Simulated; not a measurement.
# HfAl2Co3: the cost of one run

Program: an electronic-structure code. Level of theory: DFT r2SCAN, scalar-relativistic, plane waves, PAW. These are calculated values, not measurements.

1 further run of the same task is left out (set aside as unsound or not needed). Runs told in other sessions of the task aren't counted.

## 1. The starting structure

The structure is hexagonal, space group P6/mmm (No. 191). The conventional cell has a = 4.784 Å, b = 4.784 Å, c = 3.034 Å, α = 90.00°, β = 90.00°, γ = 120.00°. Around Hf (site symmetry 6/mmm) lie 6 B at 2.76 Å and 12 Co at 2.83 Å and 2 Hf at 3.03 Å. Around Co (site symmetry mmm) lie 4 B at 2.05 Å. Around B (site symmetry -6m2) lie 6 Co at 2.05 Å and 3 Hf at 2.76 Å.

Structure file:

```xyz
6
Lattice="4.7843 0.0000 0.0000 -2.3922 4.1433 0.0000 0.0000 0.0000 3.0338" Properties=species:S:1:pos:R:3 pbc="T T T"
Hf    0.0000    0.0000    0.0000
Co    2.3922    0.0000    1.5169
Co    1.1961    2.0717    1.5169
Co   -1.1961    2.0717    1.5169
B     0.0000    2.7622    0.0000
B     2.3922    1.3811    0.0000
```

It is the result of an earlier relaxation at this level (volume 10.02 Å³/atom; gap on the mesh: none (metal)).

## 2. B → Al: the starting cell

The start of HfAl2Co3: fractional positions of relaxed HfCo3B2, cell scaled by 1.067, a guess from tabulated radii. Atoms that may carry a moment start with parallel spins.

## 3. A first look at the start (HfAl2Co3)

input.yaml reads:

```yaml
crystal:
  lattice:
    - [5.1068138915, 0.0, 0.0]
    - [-2.5534069458, 4.4226305625, 0.0]
    - [0.0, 0.0, 3.2383280897]
  atoms:
    - { symbol: Hf, position: [0.0, 0.0, 0.0] }
    - { symbol: Co, position: [0.5, 0.0, 0.5], spin: 3.0 }
    - { symbol: Co, position: [0.5, 0.5, 0.5], spin: 3.0 }
    - { symbol: Co, position: [0.0, 0.5, 0.5], spin: 3.0 }
    - { symbol: Al, position: [0.3333333333, 0.6666666667, 0.0] }
    - { symbol: Al, position: [0.6666666667, 0.3333333333, 0.0] }
basis:
  ecutwfc: 500
kpoints:
  mp_grid: { grid: [6, 6, 6] }
hamiltonian:
  xc: r2scan
scf:
  occupations: { method: gaussian, width: 0.1 }
  lower_state_search: "off"
output:
  forces: true
  stress: true
  eigenvalues: true
  populations: true
magnetization:
  spin_polarized: true
```

On the command line:

```sh
> dft run input.yaml --threads 1 --pin off --max-ram 2560MiB --backend cpu --events-out ev --progress --plain --runs-dir out
```

Q: Estimate wall time and peak memory on 1 thread of Arm Neoverse V2, shared host.

About 88 s, with a peak of 0.67 GiB.
